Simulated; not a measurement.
# InHgF2: one candidate of a structure search, part 3 of 4

Aim: relax a trial structure of InHgF2 and see where it ends.

DFT PBE, scalar-relativistic, plane waves, PAW. Earlier steps stand in the parts before.

## 4. Full relaxation

The end of the coarse run is made exact in the group found at a tolerance of 0.06 Å and reduced to its primitive cell.

Input file input.yaml:

```yaml
crystal:
  lattice:
    - [4.3771774601, 0.0, 0.0]
    - [0.0, 4.3771774601, 0.0]
    - [0.0, 0.0, 6.4819031334]
  atoms:
    - { symbol: In, position: [0.0, 0.0, 0.0] }
    - { symbol: Hg, position: [0.5, 0.5, 0.5] }
    - { symbol: F, position: [0.5, 0.0, 0.0] }
    - { symbol: F, position: [0.0, 0.5, 0.0] }
basis:
  ecutwfc: 420
kpoints:
  mp_grid: { grid: [10, 10, 8] }
hamiltonian:
  xc: pbe
scf:
  occupations: { method: gaussian, width: 0.1 }
output:
  forces: true
  stress: true
  eigenvalues: true
  write_density: true
  write_potential: true
  elf: true
  volumetric_format: npy
relax:
  adjacent_minimum: "off"
  f_tol: 0.01
  max_steps: 80
  cell: { stress_tol: 0.05 }
```

Command:

```
$ dft run input.yaml --threads 1 --pin off --max-ram 2048MiB --backend cpu --events-out ev --progress --plain --runs-dir out
```

Log:

```text
Warning: RAYON_NUM_THREADS=1 ignored (pool sized by the plan → 1); use --threads N
[... 10 set-up lines as earlier in the session ...]
Crystal: 4 atoms, lattice volume = 124.191 Å³
Basis set: ecut = 420 eV, 2429 PW (Γ), exchange–correlation on 60×60×90 points (8 copies of the dense FFT grid, shifted against one another)
Bands: 29, of which v1, the nominal top of the filled ones, is band 24 counted from 1 (23 counted from 0)
[... 1 set-up line as earlier in the session ...]
Space group: P4/mmm (ITA 123), of the structure as read, at distance tolerance 5.0e-5 Å
k-points: 105 of 800
[... 10 set-up lines as earlier in the session ...]
SCF iter   1: F=—  HF=-21027.970674 eV  |F-HF|=—  |Δ(HF+E_count)|=         —  Δρ=3.68e-3  dr2=2.61e-2  ethr=1.77e-3  ⟨swp⟩=5.7  Hψ=12497  notcnv=0
preconditioner: auto → LDOS  [metal: Δε(μ)=0.008 eV  Ē_g=13.385 eV  σ=0.100 eV  W_gap=0.05  n_scr=28 (ndim 8)  ℏωp=20.8 eV  f_vac=0.298  D(μ)=1.50/eV (n_scr^D=6)  β→1.0]
SCF iter   2: F=—  HF=-21027.963479 eV  |F-HF|=—  |Δ(HF+E_count)|=   7.20e-3  Δρ=1.44e-3  dr2=4.67e-3  ethr=5.55e-5  ⟨swp⟩=2.3  Hψ=5622  notcnv=0  defer=52
SCF iter   3: F=—  HF=-21027.963699 eV  |F-HF|=—  |Δ(HF+E_count)|=   2.20e-4  Δρ=1.57e-3  dr2=2.89e-3  ethr=9.94e-6  ⟨swp⟩=2.0  Hψ=5295  notcnv=0  defer=52
SCF iter   4: F=—  HF=-21027.962799 eV  |F-HF|=—  |Δ(HF+E_count)|=   9.00e-4  Δρ=4.17e-4  dr2=2.32e-4  ethr=6.16e-6  ⟨swp⟩=2.0  Hψ=5238  notcnv=0  defer=52
SCF iter   5: F=—  HF=-21027.962772 eV  |F-HF|=—  |Δ(HF+E_count)|=   2.68e-5  Δρ=8.88e-5  dr2=9.38e-6  ethr=4.94e-7  ⟨swp⟩=2.0  Hψ=5273  notcnv=0  defer=52
SCF iter   6: F=—  HF=-21027.962655 eV  |F-HF|=—  |Δ(HF+E_count)|=   1.17e-4  Δρ=3.55e-5  dr2=1.16e-6  ethr=2.00e-8  ⟨swp⟩=2.0  Hψ=4997  notcnv=0  defer=52
SCF iter   7: F=—  HF=-21027.962656 eV  |F-HF|=—  |Δ(HF+E_count)|=   5.04e-7  Δρ=1.05e-5  dr2=1.37e-7  ethr=2.46e-9  ⟨swp⟩=2.0  Hψ=4235  notcnv=0  defer=53
SCF iter   8: F=-21027.962656 eV  HF=-21027.962656 eV  |F-HF|=1.17e-9  |Δ(HF+E_count)|=   4.59e-8  Δρ=4.73e-6  dr2=1.63e-8  ethr=2.13e-10  ⟨swp⟩=13.5  Hψ=21961  notcnv=0
SCF 1 converged in 8 iterations: F = -21027.962656 eV  dr2 = 1.63e-8
relax step   1: F+E_penalty+E_count = -21027.96265556 eV  Δ(F+E_penalty+E_count) = +0.000e0 eV  max|allowed force component| = 7.050e-29 eV/Å  Δτ_max = 0.0000 Å  P = +0.022 GPa  Ω = 124.191 Å³  (8 SCF iters, dr2 threshold 1.00e-7 eV, accepted)
Crystal: 4 atoms, lattice volume = 124.560 Å³
Basis set: ecut = 420 eV, 2421 PW (Γ), exchange–correlation on 60×60×90 points (8 copies of the dense FFT grid, shifted against one another)
[... 2 set-up lines as earlier in the session ...]
iter 1 solved again at ethr=5.85e-7 eV; its pass at ethr=3.10e-3 eV (dr2=2.75e-4 eV) is discarded
SCF iter   1: F=—  HF=-21027.963361 eV  |F-HF|=—  |Δ(HF+E_count)|=         —  Δρ=4.04e-4  dr2=1.60e-4  ethr=5.85e-7  ⟨swp⟩=2.5  Hψ=14619  notcnv=0
preconditioner: auto → LDOS  [metal: Δε(μ)=0.007 eV  Ē_g=13.292 eV  σ=0.100 eV  W_gap=0.04  n_scr=28 (ndim 8)  ℏωp=20.8 eV  f_vac=0.310  D(μ)=1.47/eV (n_scr^D=6)  β→1.0]
SCF iter   2: F=—  HF=-21027.963183 eV  |F-HF|=—  |Δ(HF+E_count)|=   1.78e-4  Δρ=1.65e-4  dr2=1.89e-5  ethr=3.41e-7  ⟨swp⟩=2.0  Hψ=5096  notcnv=0
SCF iter   3: F=—  HF=-21027.963195 eV  |F-HF|=—  |Δ(HF+E_count)|=   1.16e-5  Δρ=8.12e-5  dr2=7.06e-6  ethr=4.02e-8  ⟨swp⟩=2.0  Hψ=5412  notcnv=0
SCF iter   4: F=—  HF=-21027.963194 eV  |F-HF|=—  |Δ(HF+E_count)|=   6.14e-7  Δρ=3.92e-5  dr2=1.44e-6  ethr=1.50e-8  ⟨swp⟩=2.0  Hψ=5355  notcnv=0
SCF iter   5: F=-21027.963194 eV  HF=-21027.963194 eV  |F-HF|=2.76e-8  |Δ(HF+E_count)|=   2.01e-7  Δρ=8.31e-6  dr2=9.66e-8  ethr=4.24e-10  ⟨swp⟩=7.7  Hψ=21021  notcnv=0
SCF 2 converged in 5 iterations: F = -21027.963194 eV  dr2 = 9.66e-8
relax step   2: F+E_penalty+E_count = -21027.96319401 eV  Δ(F+E_penalty+E_count) = -5.384e-4 eV  max|allowed force component| = 6.718e-28 eV/Å  Δτ_max = 0.0000 Å  P = +0.068 GPa  Ω = 124.560 Å³  energy of the carried Pulay correction = -5.454e-4 eV  (5 SCF iters, dr2 threshold 1.99e-7 eV, accepted)
Crystal: 4 atoms, lattice volume = 127.480 Å³
Basis set: ecut = 420 eV, 2511 PW (Γ), exchange–correlation on 60×60×90 points (8 copies of the dense FFT grid, shifted against one another)
iter 1 solved again at ethr=1.63e-5 eV; its pass at ethr=3.10e-3 eV (dr2=7.68e-3 eV) is discarded
SCF iter   1: F=—  HF=-21027.963830 eV  |F-HF|=—  |Δ(HF+E_count)|=         —  Δρ=2.48e-3  dr2=7.71e-3  ethr=1.63e-5  ⟨swp⟩=2.0  Hψ=16488  notcnv=0
preconditioner: auto → LDOS  [metal: Δε(μ)=0.014 eV  Ē_g=13.281 eV  σ=0.100 eV  W_gap=0.08  n_scr=28 (ndim 8)  ℏωp=20.5 eV  f_vac=0.329  D(μ)=1.41/eV (n_scr^D=2)  β→1.0]
SCF iter   2: F=—  HF=-21027.961142 eV  |F-HF|=—  |Δ(HF+E_count)|=   2.69e-3  Δρ=1.22e-3  dr2=1.22e-3  ethr=1.63e-5  ⟨swp⟩=2.1  Hψ=4623  notcnv=0
SCF iter   3: F=—  HF=-21027.961664 eV  |F-HF|=—  |Δ(HF+E_count)|=   5.22e-4  Δρ=6.59e-4  dr2=5.07e-4  ethr=2.60e-6  ⟨swp⟩=2.0  Hψ=5488  notcnv=0
SCF iter   4: F=—  HF=-21027.961606 eV  |F-HF|=—  |Δ(HF+E_count)|=   5.83e-5  Δρ=3.11e-4  dr2=9.92e-5  ethr=1.08e-6  ⟨swp⟩=2.0  Hψ=4140  notcnv=0
SCF iter   5: F=—  HF=-21027.961560 eV  |F-HF|=—  |Δ(HF+E_count)|=   4.59e-5  Δρ=6.38e-5  dr2=5.68e-6  ethr=2.11e-7  ⟨swp⟩=2.1  Hψ=4945  notcnv=0
SCF iter   6: F=—  HF=-21027.961561 eV  |F-HF|=—  |Δ(HF+E_count)|=   1.09e-6  Δρ=1.26e-5  dr2=2.71e-7  ethr=1.21e-8  ⟨swp⟩=2.2  Hψ=4526  notcnv=0
SCF iter   7: F=-21027.961561 eV  HF=-21027.961561 eV  |F-HF|=1.33e-8  |Δ(HF+E_count)|=   6.27e-8  Δρ=5.23e-6  dr2=2.20e-8  ethr=3.26e-10  ⟨swp⟩=10.6  Hψ=21602  notcnv=0
SCF 3 converged in 7 iterations: F = -21027.961561 eV  dr2 = 2.20e-8
relax step   3: F+E_penalty+E_count = -21027.96156137 eV  Δ(F+E_penalty+E_count) = +1.633e-3 eV  max|allowed force component| = 6.813e-28 eV/Å  Δτ_max = 0.0000 Å  P = +0.052 GPa  Ω = 127.480 Å³  energy of the carried Pulay correction = -4.775e-3 eV  (7 SCF iters, dr2 threshold 1.53e-7 eV, accepted)
[... from here on, the SCF cycles and remarks between the steps are left out ...]
relax step   4: F+E_penalty+E_count = -21027.96148925 eV  Δ(F+E_penalty+E_count) = +7.211e-5 eV  max|allowed force component| = 2.367e-30 eV/Å  Δτ_max = 0.0000 Å  P = +0.008 GPa  Ω = 127.565 Å³  energy of the carried Pulay correction = -4.893e-3 eV  (5 SCF iters, dr2 threshold 1.54e-8 eV, accepted)
relax step   5: F+E_penalty+E_count = -21027.96846652 eV  Δ(F+E_penalty+E_count) = -6.977e-3 eV  max|allowed force component| = 9.343e-30 eV/Å  Δτ_max = 0.0000 Å  P = +0.104 GPa  Ω = 127.565 Å³  stress off target by 1.98e-1 GPa  SCF on the basis re-selected at this cell (its energy is not comparable with the rows above)  (8 SCF iters)
relax step   6: F+E_penalty+E_count = -21027.96736154 eV  Δ(F+E_penalty+E_count) = +1.105e-3 eV  max|allowed force component| = 1.028e-29 eV/Å  Δτ_max = 0.0000 Å  P = +0.027 GPa  Ω = 129.511 Å³  energy of the carried Pulay correction = -2.762e-3 eV  (6 SCF iters, dr2 threshold 9.78e-8 eV, accepted)
relax step   7: F+E_penalty+E_count = -21027.96596161 eV  Δ(F+E_penalty+E_count) = +1.400e-3 eV  max|allowed force component| = 6.818e-28 eV/Å  Δτ_max = 0.0000 Å  P = -0.004 GPa  Ω = 130.698 Å³  energy of the carried Pulay correction = -4.430e-3 eV  (7 SCF iters, dr2 threshold 1.49e-8 eV, accepted)
relax step   8: F+E_penalty+E_count = -21027.97178581 eV  Δ(F+E_penalty+E_count) = -5.824e-3 eV  max|allowed force component| = 6.886e-28 eV/Å  Δτ_max = 0.0000 Å  P = +0.074 GPa  Ω = 130.698 Å³  stress off target by 1.39e-1 GPa  SCF on the basis re-selected at this cell (its energy is not comparable with the rows above)  (7 SCF iters)
relax step   9: F+E_penalty+E_count = -21027.97088962 eV  Δ(F+E_penalty+E_count) = +8.962e-4 eV  max|allowed force component| = 6.459e-28 eV/Å  Δτ_max = 0.0000 Å  P = +0.048 GPa  Ω = 131.905 Å³  energy of the carried Pulay correction = -1.743e-3 eV  (6 SCF iters, dr2 threshold 4.84e-8 eV, accepted)
relax step  10: F+E_penalty+E_count = -21027.96818436 eV  Δ(F+E_penalty+E_count) = +2.705e-3 eV  max|allowed force component| = 3.806e-29 eV/Å  Δτ_max = 0.0000 Å  P = -0.005 GPa  Ω = 133.959 Å³  energy of the carried Pulay correction = -4.937e-3 eV  (7 SCF iters, dr2 threshold 1.91e-8 eV, accepted)
relax step  11: F+E_penalty+E_count = -21027.96861644 eV  Δ(F+E_penalty+E_count) = -4.321e-4 eV  max|allowed force component| = 1.107e-29 eV/Å  Δτ_max = 0.0000 Å  P = +0.000 GPa  Ω = 133.699 Å³  energy of the carried Pulay correction = -4.515e-3 eV  (7 SCF iters, accepted)
relax step  12: F+E_penalty+E_count = -21027.97393769 eV  Δ(F+E_penalty+E_count) = -5.321e-3 eV  max|allowed force component| = 4.758e-30 eV/Å  Δτ_max = 0.0000 Å  P = +0.032 GPa  Ω = 133.699 Å³  stress off target by 9.34e-2 GPa  SCF on the basis re-selected at this cell (its energy is not comparable with the rows above)  (7 SCF iters)
relax step  13: F+E_penalty+E_count = -21027.97213772 eV  Δ(F+E_penalty+E_count) = +1.800e-3 eV  max|allowed force component| = 1.482e-28 eV/Å  Δτ_max = 0.0000 Å  P = +0.016 GPa  Ω = 135.411 Å³  energy of the carried Pulay correction = -2.475e-3 eV  (7 SCF iters, dr2 threshold 2.18e-8 eV, accepted)
relax step  14: F+E_penalty+E_count = -21027.97091995 eV  Δ(F+E_penalty+E_count) = +1.218e-3 eV  max|allowed force component| = 2.761e-29 eV/Å  Δτ_max = 0.0000 Å  P = +0.001 GPa  Ω = 136.238 Å³  energy of the carried Pulay correction = -3.760e-3 eV  (8 SCF iters, accepted)
relax step  15: F+E_penalty+E_count = -21027.97511527 eV  Δ(F+E_penalty+E_count) = -4.195e-3 eV  max|allowed force component| = 1.038e-29 eV/Å  Δτ_max = 0.0000 Å  P = +0.016 GPa  Ω = 136.238 Å³  stress off target by 5.95e-2 GPa  SCF on the basis re-selected at this cell (its energy is not comparable with the rows above)  (7 SCF iters)
relax step  16: F+E_penalty+E_count = -21027.97423456 eV  Δ(F+E_penalty+E_count) = +8.807e-4 eV  max|allowed force component| = 2.441e-30 eV/Å  Δτ_max = 0.0000 Å  P = +0.010 GPa  Ω = 137.050 Å³  energy of the carried Pulay correction = -1.120e-3 eV  (7 SCF iters, dr2 threshold 8.84e-9 eV, accepted)
relax step  17: F+E_penalty+E_count = -21027.97285770 eV  Δ(F+E_penalty+E_count) = +1.377e-3 eV  max|allowed force component| = 7.121e-30 eV/Å  Δτ_max = 0.0000 Å  P = +0.000 GPa  Ω = 138.064 Å³  energy of the carried Pulay correction = -2.594e-3 eV  (9 SCF iters, accepted)
Basis set: ecut = 420 eV, 2689 PW (Γ), exchange–correlation on 60×60×100 points (8 copies of the dense FFT grid, shifted against one another)
iter 1 solved again at ethr=1.60e-7 eV; its pass at ethr=3.10e-3 eV (dr2=7.50e-5 eV) is discarded
SCF iter   1: F=—  HF=-21027.974261 eV  |F-HF|=—  |Δ(HF+E_count)|=         —  Δρ=1.56e-4  dr2=3.49e-6  ethr=1.60e-7  ⟨swp⟩=3.0  Hψ=20314  notcnv=0
preconditioner: auto → LDOS  [metal: Δε(μ)=0.031 eV  Ē_g=13.148 eV  σ=0.100 eV  W_gap=0.17  n_scr=36 (ndim 8)  ℏωp=19.7 eV  f_vac=0.372  D(μ)=1.19/eV (n_scr^D=2)  β→1.0]
SCF iter   2: F=—  HF=-21027.975724 eV  |F-HF|=—  |Δ(HF+E_count)|=   1.46e-3  Δρ=4.36e-5  dr2=1.29e-6  ethr=7.42e-9  ⟨swp⟩=2.1  Hψ=5115  notcnv=0
SCF iter   3: F=—  HF=-21027.975723 eV  |F-HF|=—  |Δ(HF+E_count)|=   1.12e-6  Δρ=6.40e-6  dr2=2.10e-8  ethr=2.74e-9  ⟨swp⟩=2.0  Hψ=5059  notcnv=0
SCF iter   4: F=—  HF=-21027.975724 eV  |F-HF|=—  |Δ(HF+E_count)|=   1.27e-6  Δρ=2.86e-6  dr2=1.05e-8  ethr=4.46e-11  ⟨swp⟩=2.0  Hψ=5419  notcnv=0
SCF iter   5: F=—  HF=-21027.975724 eV  |F-HF|=—  |Δ(HF+E_count)|=   8.56e-9  Δρ=1.77e-6  dr2=3.36e-9  ethr=2.23e-11  ⟨swp⟩=2.0  Hψ=5415  notcnv=0
SCF iter   6: F=—  HF=-21027.975724 eV  |F-HF|=—  |Δ(HF+E_count)|=  1.13e-10  Δρ=4.92e-7  dr2=2.86e-10  ethr=7.16e-12  ⟨swp⟩=2.0  Hψ=4258  notcnv=0
SCF iter   7: F=-21027.975724 eV  HF=-21027.975724 eV  |F-HF|=5.46e-11  |Δ(HF+E_count)|=  3.64e-11  Δρ=1.37e-7  dr2=2.27e-11  ethr=1.00e-12  ⟨swp⟩=4.5  Hψ=15347  notcnv=0
SCF 18 converged in 7 iterations: F = -21027.975724 eV  dr2 = 2.27e-11
relax step  18: F+E_penalty+E_count = -21027.97572441 eV  Δ(F+E_penalty+E_count) = -2.867e-3 eV  max|allowed force component| = 2.441e-30 eV/Å  Δτ_max = 0.0000 Å  P = +0.010 GPa  Ω = 138.064 Å³  stress off target by 3.83e-2 GPa  SCF on the basis re-selected at this cell (its energy is not comparable with the rows above)  (7 SCF iters)
basis re-selected at this cell: Δ(F+E_penalty+E_count) = -2.867e-3 eV, ΔP = +0.009 GPa vs the last step (what re-selecting the basis moved, of the pressure what is left beyond the Pulay correction that the steps carried, after the strain that the cell walked since its last selection, with what the two solves' SCF thresholds leave and, on support functions, any second-order correction that the steps lacked; it is no measure of the basis error at this ecutwfc). The dense FFT grid was sized anew with the basis: this SCF ran on 30×30×50 points, the steps before it on 30×30×48, so part of this shift can come from that change (see relax.cell in the input reference). This SCF's stress stands 3.83e-2 GPa from its target on what of the cell is left free (relax.cell.stress_tol is 5.00e-2 GPa) and its largest allowed force component is 2.44e-30 eV/Å (relax.f_tol is 1.00e-2 eV/Å): within both
SCF converged after 7 iterations
Free energy (F): -21027.975724 eV
Harris-Foulkes:  -21027.975724 eV  (|F-HF|=5.46e-11)
Internal energy: -21027.969776 eV  (E = F + TS)
E sigma→0 (E₀):  -21027.972750 eV
Entropy (-TS):   -0.005949 eV (-1.487 meV/atom)
Fermi energy:    2.663582 eV
--- Per-component energies (eV) ---
  E_band       = -836.283153
  E_kinetic    = 1257.532735
  E_local      = -7142.727075  (includes V_loc(G=0)·N_el)
  E_nonlocal   = 588.540652
  E_hartree    = 2952.040780
  E_xc         = -592.587116
  E_vxc        = -561.885102  (∫ρ·V_xc dr)
  E_paw        = -14502.575514  (= ΣΔE_a)
  E_vpaw       = -881.831322  (= ΣTr[D̂ρ^β])
  E_aug_tail   = 0.005006  (compensation charges beyond the density's cutoff)
  E_ewald      = -3588.199244
  E_smearing   = -0.005949  (= −TS)
  E_closure    = -0.000000  (closes the sum)
  Σ components = -21027.975724   (vs F -21027.975724, Δ=0.00e0)
--- Forces (eV/Å), atoms counted from 1 ---
  atom   1  In    -0.00000000     0.00000000     0.00000000
  atom   2  Hg     0.00000000     0.00000000     0.00000000
  atom   3  F      0.00000000    -0.00000000     0.00000000
  atom   4  F     -0.00000000     0.00000000     0.00000000
  max |Σ_I F_I| component: 3.06e-30 eV/Å
--- Stress (GPa, compression-positive) ---
       -0.004819       0.000000       0.000000
        0.000000      -0.004819       0.000000
        0.000000       0.000000       0.038270
  P = ⅓ Tr σ = 0.0095 GPa (0.095 kbar)
--- Band table (eV; the first three rows and the last of 105) ---
  k-point 0: bands = ["-111.0650", "-59.5254", "-59.5254", "-59.5078", "-20.9021", "-20.7181", "-11.8271", "-11.8271", "-11.7891", "-11.6392", "-11.2644", "-3.6793", "-3.6793", "-3.0649", "-2.9771", "-2.9182", "-2.9182", "-2.9182", "-2.3095", "-1.6738", "-1.5573", "-1.5573", "-0.8485", "0.8777", "4.5728", "8.3456", "8.3456", "8.3650", "9.8818"]
  k-point 1: bands = ["-111.0650", "-59.5254", "-59.5254", "-59.5078", "-20.9021", "-20.7181", "-11.8271", "-11.8271", "-11.7891", "-11.6392", "-11.2644", "-3.6796", "-3.6796", "-3.0651", "-2.9777", "-2.9182", "-2.9180", "-2.9180", "-2.3215", "-1.6738", "-1.5571", "-1.5571", "-0.8039", "0.8200", "4.6777", "7.9880", "8.3524", "8.3524", "9.9713"]
  k-point 2: bands = ["-111.0650", "-59.5254", "-59.5254", "-59.5078", "-20.9021", "-20.7182", "-11.8271", "-11.8271", "-11.7890", "-11.6392", "-11.2644", "-3.6803", "-3.6803", "-3.0657", "-2.9794", "-2.9182", "-2.9176", "-2.9176", "-2.3486", "-1.6733", "-1.5566", "-1.5566", "-0.6874", "0.6734", "4.9723", "7.3068", "8.3693", "8.3693", "10.1839"]
  k-point 104: bands = ["-111.0650", "-59.5256", "-59.5256", "-59.5078", "-20.6722", "-20.6722", "-12.0514", "-12.0350", "-11.8563", "-11.8563", "-11.7000", "-5.2801", "-3.0244", "-2.9644", "-2.9644", "-2.8916", "-2.8572", "-2.1450", "-1.7520", "-1.7520", "-1.5638", "-1.1281", "0.8617", "4.4672", "5.1071", "5.4306", "5.4306", "7.2960", "7.5354"]
--- Relaxed structure (13 steps of the walk, 13 accepted, 5 SCFs on fresh bases) ---
  F+E_penalty+E_count = -21027.97572441 eV   max|allowed force component| = 2.441e-30 eV/Å   (the final SCF, on the basis selected at the relaxed cell)
  cell:  # Å, volume = 138.0638 Å³
    - [4.3692158664417065, -4.6202176289199273e-35, 0.0]
    - [-2.640124359382816e-35, 4.3692158664417065, 0.0]
    - [0.0, 0.0, 7.232238044312863]
  atoms:
    - { symbol: In, position: [8.60411471038046e-37, 5.1897435131912e-37, 0.0] }
    - { symbol: Hg, position: [0.5, 0.5, 0.5] }
    - { symbol: F, position: [0.5, 1.3427538197130652e-39, 0.0] }
    - { symbol: F, position: [-3.296754354793766e-36, 0.5, 0.0] }
```

Wall time 5.4 min (1 thread of Arm Neoverse V2, shared host); peak memory 0.62 GiB.

Step by step:

| step | E - E(step 1) (eV/cell) | largest force component (eV/Å) | pressure (GPa) | volume (Å³) |
| --- | --- | --- | --- | --- |
| 1 | 0.0000 | 0.0000 | 0.02 | 124.19 |
| 2 | -0.0005 | 0.0000 | 0.07 | 124.56 |
| 3 | 0.0011 | 0.0000 | 0.05 | 127.48 |
| 4 | 0.0012 | 0.0000 | 0.01 | 127.57 |
| 5 | -0.0058 | 0.0000 | 0.10 | 127.57 |
| 6 | -0.0047 | 0.0000 | 0.03 | 129.51 |
| 7 | -0.0033 | 0.0000 | 0.00 | 130.70 |
| 8 | -0.0091 | 0.0000 | 0.07 | 130.70 |
| 9 | -0.0082 | 0.0000 | 0.05 | 131.91 |
| 10 | -0.0055 | 0.0000 | 0.00 | 133.96 |
| 11 | -0.0060 | 0.0000 | 0.00 | 133.70 |
| 12 | -0.0113 | 0.0000 | 0.03 | 133.70 |
| 13 | -0.0095 | 0.0000 | 0.02 | 135.41 |
| 14 | -0.0083 | 0.0000 | 0.00 | 136.24 |
| 15 | -0.0125 | 0.0000 | 0.02 | 136.24 |
| 16 | -0.0116 | 0.0000 | 0.01 | 137.05 |
| 17 | -0.0102 | 0.0000 | 0.00 | 138.06 |
| 18 | -0.0131 | 0.0000 | 0.01 | 138.06 |

Step 1 is the start. Steps 5, 8, 12, 15, 18 each repeat the geometry before them on a plane-wave basis chosen anew, so the energy can jump there without any move. The walk judges its steps with a correction for the finite basis (Pulay term) that this column leaves out, so accepted steps can climb here and lower ones be refused.

|  | before | after | change |
| --- | --- | --- | --- |
| a (Å) | 4.377 | 4.369 | -0.2 % |
| b (Å) | 4.377 | 4.369 | -0.2 % |
| c (Å) | 6.482 | 7.232 | +11.6 % |
| volume (Å³/atom) | 31.05 | 34.52 | +11.2 % |
| shortest distance (Å) | 2.189 | 2.185 | -0.2 % |
| space group (0.01 Å) | P4/mmm | P4/mmm | same |

The end holds layers, chains or molecules that no bond joins, and this functional has no dispersion term, so the space between them comes out too large.

The run keeps the 16 symmetry operations of the start, so it could not have lowered the symmetry.

Density in a lattice plane of the grid's cell (edges 4.37 and 4.37 Å, at 0.000 of the third edge), which holds In and F.

Ten even steps from '0' (0.00 e/Å³) to '9' (14.01 e/Å³):
```
764210000136863100001246
432100000013331000000123
111000000001110000000011
000000000000000000000000
000000000000000000000000
000000000000000000000000
110000000000000000000001
321000000000000000000012
763100000000000000000136
985200000000000000000258
763100000000000000000136
321000000000000000000012
110000000000000000000001
000000000000000000000000
000000000000000000000000
000000000000000000000000
111000000001110000000011
432100000013331000000123
764210000136863100001246
985310000248984200001358
```
Columns run along the first of these edges and rows up along the second, over one cell in 24 and 20 even steps from the bottom left corner. Atoms in the plane (fractional): In at (0.00, 0.00), F at (0.50, 0.00), F at (1.00, 0.50).

ELF in the same plane.

Ten even steps from ' ' (0.00) to '@' (0.82):
```
      ..::::..--##@@@@%%##%%@@@@##--..::::..    
    ..::::::..--**%%@@@@@@@@@@%%**--..::::::..  
::::::--::....::==##@@@@@@@@@@##==::....::--::::
::::::::........::==**%%%%%%**==::........::::::
::..........    ..::--++++++--::..    ..........
====----::..        ..::::::..        ..::----==
%%%%##**++--..                      ..--++**##%%
%%@@@@@@##++--..                  ..--++##@@@@@@
##%%@@@@@@##==::                  ::==##@@@@@@%%
++**@@@@@@%%++--..              ..--++%%@@@@@@**
##%%@@@@@@##==::                  ::==##@@@@@@%%
%%@@@@@@##++--..                  ..--++##@@@@@@
%%%%##**++--..                      ..--++**##%%
====----::..        ..::::::..        ..::----==
::..........    ..::--++++++--::..    ..........
::::::::........::==**%%%%%%**==::........::::::
::::::--::....::==##@@@@@@@@@@##==::....::--::::
    ..::::::..--**%%@@@@@@@@@@%%**--..::::::..  
      ..::::..--##@@@@%%##%%@@@@##--..::::..    
      ..::::::--##@@%%**++**%%@@##--::::::..    
```
Columns run along the first of these edges and rows up along the second, over one cell in 24 and 20 even steps from the bottom left corner. Atoms in the plane (fractional): In at (0.00, 0.00), F at (0.50, 0.00), F at (1.00, 0.50).

Both are smooth fields of the valence electrons: close to the nuclei they are not physical.

Outside the cores ELF peaks at 0.83 in the shell around F, 0.6 Å from F.

[end of part 3 of 4]
